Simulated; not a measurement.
# SnH4: the cost of one run

Method: DFT PBE, scalar-relativistic, plane waves, PAW.

1 further run of the same task is left out (it didn't finish).

## (1) The starting structure

Symmetry: P6mm, No. 183, hexagonal system. Conventional cell: a = 3.003 Å, b = 3.003 Å, c = 6.147 Å, α = 90.00°, β = 90.00°, γ = 120.00°. Around Sn (site symmetry 6mm) lie 1 H at 1.79 Å. H (site symmetry 2mm) is surrounded by 4 H at 1.50 Å. Around H (site symmetry 6mm) lie 1 Sn at 1.79 Å.

As a file:

```
Sn H
1.0
     3.00348    0.00000    0.00000
    -1.50174    2.60109    0.00000
     0.00000    0.00000    6.14663
Sn H
1 4
Direct
  0.00000 0.00000 0.51735
  0.50000 0.00000 0.93226
  0.00000 0.50000 0.93226
  0.50000 0.50000 0.93226
  0.00000 0.00000 0.22631
```

The cell was relaxed beforehand at this level, from a generated guess; it needn't be the stable form of this composition. At a tolerance of 0.05 Å it has space group P6mm (No. 183); it has 9.60 Å³/atom, an uncorrected energy of +0.78 eV/atom over the elements.

## (2) Static run: bands, density of states and charges

Input file input.yaml:

```yaml
crystal:
  lattice:
    - [3.0034757146, 0.0, 0.0]
    - [-1.5017378573, 2.6010862685, 0.0]
    - [0.0, 0.0, 6.1466321197]
  atoms:
    - { symbol: Sn, position: [0.0, 0.0, 0.5173547407] }
    - { symbol: H, position: [0.5, 0.0, 0.9322597857] }
    - { symbol: H, position: [0.0, 0.5, 0.9322597857] }
    - { symbol: H, position: [0.5, 0.5, 0.9322597857] }
    - { symbol: H, position: [0.0, 0.0, 0.2263069321] }
basis:
  ecutwfc: 420
kpoints:
  mp_grid: { grid: [12, 12, 6] }
  band_path:
    path:
      - [[0.0, 0.0, 0.0], [0.5, 0.0, 0.0], [0.33333333, 0.33333333, 0.0], [0.0, 0.0, 0.0], [0.0, 0.0, 0.5], [0.5, 0.0, 0.5], [0.33333333, 0.33333333, 0.5], [0.0, 0.0, 0.5]]
      - [[0.5, 0.0, 0.5], [0.5, 0.0, 0.0]]
      - [[0.33333333, 0.33333333, 0.5], [0.33333333, 0.33333333, 0.0]]
    npoints: 14
hamiltonian:
  xc: pbe
scf:
  occupations: { method: gaussian, width: 0.1 }
  n_extra_bands: 12
output:
  forces: true
  stress: true
  eigenvalues: true
  populations: true
  dos: { projected: true, de: 0.02, nscf_kmesh: { grid: [15, 15, 8] } }
  bader: true
  write_density: true
  write_potential: true
  elf: true
  volumetric_format: npy
```

Started as:

```sh
$ dft run input.yaml --threads 1 --pin off --max-ram 2560MiB --backend cpu --events-out ev --progress --plain --runs-dir out
```

Q: Estimate wall time and peak memory on 1 thread of Intel Xeon Platinum 8259CL at 2.50GHz (Skylake/Cascade Lake), shared host.

About 52 s, with a peak of 0.44 GiB.
